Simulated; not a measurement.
# Bi4C: what a guessed cell relaxes into, part 2 of 2

The task: take a trial cell of Bi4C to zero force and stress.

DFT PBE, scalar-relativistic, plane waves, PAW. The steps go on from the part before.

### 4 Relaxation on the finer mesh

The end of the coarse run is made exact in the group found at a tolerance of 0.06 Å and reduced to its primitive cell.

Contents of input.yaml:

```yaml
crystal:
  lattice:
    - [5.9278162136, 0.0, 0.0]
    - [0.0, 5.9278162136, 0.0]
    - [0.0, 0.0, 5.9278162136]
  atoms:
    - { symbol: Bi, position: [0.0, 0.5, 0.5] }
    - { symbol: Bi, position: [0.5, 0.0, 0.5] }
    - { symbol: Bi, position: [0.5, 0.5, 0.0] }
    - { symbol: Bi, position: [0.5, 0.5, 0.5] }
    - { symbol: C, position: [0.0, 0.0, 0.0] }
basis:
  ecutwfc: 420
kpoints:
  mp_grid: { grid: [6, 6, 6] }
hamiltonian:
  xc: pbe
scf:
  occupations: { method: gaussian, width: 0.1 }
output:
  forces: true
  stress: true
  eigenvalues: true
relax:
  adjacent_minimum: "off"
  f_tol: 0.01
  max_steps: 80
  cell: { stress_tol: 0.05 }
```

On the command line:

```sh
> dft run input.yaml --threads 1 --pin off --max-ram 2560MiB --backend cpu --events-out ev --progress --plain --runs-dir out
```

Log, cut to the lines that bear on the results:

```text
Warning: RAYON_NUM_THREADS=1 ignored (pool sized by the plan → 1); use --threads N
[...]
Pseudopotentials: kind: paw
Pseudopotential: Bi, paw, valence charge 15, recommended cutoff 420 eV (normal), Bi.paw
Pseudopotential: C, paw, valence charge 4, recommended cutoff 420 eV (normal), C.paw
Functional definition: PBE
[...]
Crystal: 5 atoms, lattice volume = 208.298 Å³
Basis set: ecut = 420 eV, 4067 PW (Γ), exchange–correlation on 80×80×80 points (8 copies of the dense FFT grid, shifted against one another)
Bands: 39, of which v1, the nominal top of the filled ones, is band 32 counted from 1 (31 counted from 0)
Symmetry: 48 space group operations
Space group: Pm-3m (ITA 221), of the structure as read, at distance tolerance 5.9e-5 Å
k-points: 20 of 216
[...]
SCF iter   1: F=—  HF=-49825.739720 eV  |F-HF|=—  |Δ(HF+E_count)|=         —  Δρ=3.71e-3  dr2=1.26e-1  ethr=1.77e-3  ⟨swp⟩=8.5  Hψ=3234  notcnv=0
[...]
--- Stress (GPa, compression-positive) ---
        0.022358       0.000000       0.000000
        0.000000       0.022358      -0.000000
        0.000000      -0.000000       0.022358
  P = ⅓ Tr σ = 0.0224 GPa (0.224 kbar)
--- Band table (eV; the first three rows and the last of 20) ---
[...]
--- Relaxed structure (2 steps of the walk, 2 accepted, 1 SCFs on fresh bases) ---
  F+E_penalty+E_count = -49825.73914978 eV   max|allowed force component| = 4.043e-29 eV/Å   (the final SCF, on the basis selected at the relaxed cell)
  cell:  # Å, volume = 210.5551 Å³
    - [5.949154939403821, -1.2839532962581572e-34, 6.419766481290786e-35]
    - [0.0, 5.949154939403821, 0.0]
    - [1.2839532962581572e-34, 0.0, 5.949154939403821]
  atoms:
    - { symbol: Bi, position: [7.720535141932215e-37, 0.5, 0.5] }
    - { symbol: Bi, position: [0.5, -4.949603351266138e-37, 0.5] }
    - { symbol: Bi, position: [0.5, 0.5, -1.924845747714615e-37] }
    - { symbol: Bi, position: [0.5, 0.5, 0.5] }
    - { symbol: C, position: [1.025879327078665e-36, -1.5652591794602308e-37, 2.3055844670427726e-37] }
```

Run time: 26 s. Hardware: 1 thread of Arm Neoverse V2, shared host; peak memory 0.47 GiB.

The steps of the relaxation:

| step | E - E(step 1) (eV/cell) | largest force component (eV/Å) | pressure (GPa) | volume (Å³) |
| --- | --- | --- | --- | --- |
| 1 | 0.0000 | 0.0000 | 0.31 | 208.30 |
| 2 | -0.0017 | 0.0000 | 0.02 | 210.56 |
| 3 | -0.0024 | 0.0000 | 0.02 | 210.56 |

Step 1 is the start. Step 3 repeats the geometry before it on a plane-wave basis chosen anew for that cell, so its energy need not be comparable with the rows above.

|  | before | after | change |
| --- | --- | --- | --- |
| a (Å) | 5.928 | 5.949 | +0.4 % |
| b (Å) | 5.928 | 5.949 | +0.4 % |
| c (Å) | 5.928 | 5.949 | +0.4 % |
| volume (Å³/atom) | 41.66 | 42.11 | +1.1 % |
| shortest distance (Å) | 2.964 | 2.975 | +0.4 % |
| space group (0.01 Å) | Pm-3m | Pm-3m | same |

Forces and stress were held to the start's 48 operations: a distortion of lower symmetry was not tested.

### 5 Summary of results

This closing draws on all 2 parts. Changes of volume or cell count from the first structure of part 1.

| quantity | value |
| --- | --- |
| symmetry at the end (tolerance 0.05 Å) | space group Pm-3m (No. 221) |
| conventional cell | a = 5.949 Å, b = 5.949 Å, c = 5.949 Å, α = 90.00°, β = 90.00°, γ = 90.00° |
| volume | 42.11 Å³/atom |
| energy over the elements | +2.29 eV/atom |
| gap on the mesh | none (metal) |

What this shows: The space group Pm-3m (No. 221) is kept, and the volume per atom grows by 28.5 % from the first guess. With a positive formation energy it can't be a ground state. No finished test with a distortion of lower symmetry is shown, so the end may be a saddle point. The runs treat Bi without spin-orbit coupling.
